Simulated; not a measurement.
# H4O3SiSn: vertical energies of changing the electron count, by script

Aim: vertical energies of changing the electron count, for H4O3SiSn, run from a script.

Computed with an electronic-structure code, driven from Python. Level of theory: r2SCAN0/def2-SVPD.

## Step 1: Starting point

Bond lengths: O1–Si2 1.693 Å, Si2–O3 1.697 Å, Si2–Sn4 2.469 Å, O3–Sn4 1.944 Å, Sn4–O5 2.053 Å, O1–H6 1.057 Å, Si2–H7 1.500 Å, Sn4–H8 1.734 Å, O5–H9 1.050 Å. Angles (14 of 15 angles, heavy atoms first): O1–Si2–O3 108.4°, O1–Si2–Sn4 116.9°, O3–Si2–Sn4 51.7°, Si2–O3–Sn4 85.1°, Si2–Sn4–O3 43.2°, Si2–Sn4–O5 113.0°, O3–Sn4–O5 106.7°, O1–Si2–H7 118.5°, O3–Si2–H7 111.3°, Sn4–Si2–H7 124.5°, Si2–O1–H6 102.7°, Si2–Sn4–H8 129.7°, O3–Sn4–H8 109.5°, O5–Sn4–H8 115.9°.

The script holds or builds the structure itself.

## Step 2: The code

h4o3sisn_ip.py reads:

```python
# -*- coding: utf-8 -*-
import dft as az


def total_energy(molecule, charge=0, unpaired=0):
    calc = molecule.calculation().basis(gaussian='def2-SVPD').functional('R2SCAN0')
    if charge:
        calc = calc.charge(charge)
    if unpaired:
        calc = calc.spin('collinear', total=unpaired)
    return calc.run(threads=1, backend='cpu').report['free_energy_ev']

GEOMETRY = '''
O    -0.18000    0.60180    2.08870
Si    0.88820    0.67120    0.77670
O     1.09880   -0.90070    0.17240
Sn    0.08950   -0.26560   -1.36350
O    -1.78210   -1.09780   -1.22590
H    -1.08220    0.96420    1.67410
H     2.20480    1.36570    0.96280
H     0.96770   -0.61530   -2.81680
H    -2.11600   -0.76980   -0.28550
'''

molecule = az.Crystal.molecule()
for line in GEOMETRY.strip().splitlines():
    symbol, *xyz = line.split()
    molecule = molecule.atom(symbol, [float(v) for v in xyz])

parent = total_energy(molecule, 0, 0)
cation = total_energy(molecule, 1, 1)
print(f'E(N)   = {parent:.5f} eV')
print(f'E(N-1) = {cation:.5f} eV  (1 unpaired)')
print(f'vertical ionisation energy {cation - parent:.3f} eV')
anion = total_energy(molecule, -1, 1)
print(f'E(N+1) = {anion:.5f} eV  (1 unpaired)')
print(f'vertical electron affinity {parent - anion:.3f} eV' + ('' if anion < parent else ' (unbound in this basis)'))
print(f'fundamental gap IP - EA = {cation + anion - 2 * parent:.3f} eV')
```

## Step 3: The input behind the calls

The engine receives this input (first run):

```yaml
crystal:
  periodic: [false, false, false]
  atoms:
    - { symbol: O, position_ang: [-0.18, 0.6018, 2.0887] }
    - { symbol: Si, position_ang: [0.8882, 0.6712, 0.7767] }
    - { symbol: O, position_ang: [1.0988, -0.9007, 0.1724] }
    - { symbol: Sn, position_ang: [0.0895, -0.2656, -1.3635] }
    - { symbol: O, position_ang: [-1.7821, -1.0978, -1.2259] }
    - { symbol: H, position_ang: [-1.0822, 0.9642, 1.6741] }
    - { symbol: H, position_ang: [2.2048, 1.3657, 0.9628] }
    - { symbol: H, position_ang: [0.9677, -0.6153, -2.8168] }
    - { symbol: H, position_ang: [-2.116, -0.7698, -0.2855] }
basis:
  gaussian:
    orbitals: def2-SVPD
hamiltonian:
  xc: r2scan0
```

## Step 4: Launch

Run with:

```console
python h4o3sisn_ip.py
```

The program printed:

```text
E(N)   = -19905.66810 eV
E(N-1) = -19896.92309 eV  (1 unpaired)
vertical ionisation energy 8.745 eV
E(N+1) = -19906.28635 eV  (1 unpaired)
vertical electron affinity 0.618 eV
fundamental gap IP - EA = 8.127 eV
```

Run time: 81 s. Hardware: 1 thread of Arm Neoverse V2, shared host; peak memory 0.67 GiB.

## Step 5: Inputs of later runs

The engine's inputs for the other runs:

Run 2, against run 1:

```diff
@@ -17,0 +18,4 @@
+magnetization:
+  spin_polarized: true
+  initial_magnetization: 1.0
+total_charge: 1.0
```

Run 3, against run 1:

```diff
@@ -17,0 +18,4 @@
+magnetization:
+  spin_polarized: true
+  initial_magnetization: 1.0
+total_charge: -1.0
```

Lines on the test bed's own set-up are left out of the output.

A comment line of the script is reworded here; the code is as run.

## Step 6: The runs side by side

One row for each of the 3 runs:

```csv
run,system,unpaired or total moment,energy (eV),<S²>,SCF cycles,CPU time (s)
1,H4O3SiSn,not set,-19905.6681,0.00,18,11
2,"H4O3SiSn, charge +1",1,-19896.9231,0.76,28,32
3,"H4O3SiSn, charge -1",1,-19906.2863,0.78,30,37
```

Totals carry meaning only in balanced differences at one level of theory.

## Step 7: Summary of results

| quantity | value |
| --- | --- |
| vertical ionisation energy | 8.745 eV |
| vertical electron affinity | 0.618 eV |
| runs compared | 3 |

**Reading.** The ionisation energy is a difference of two total energies at the neutral geometry. The anion lies below the neutral molecule at this geometry. At this unrelaxed geometry removing an electron costs 8.75 eV and adding one releases 0.62 eV. Caveats:
- The geometry is a force-field or estimated start, not a minimum of this method, and the basis set is short of its limit. All parts are taken at fixed geometry, without zero-point energy. At an unrelaxed start these energies can be a whole eV from those at the minimum, and a small affinity can change sign.
- def2 sets replace the cores of elements past krypton by effective core potentials.
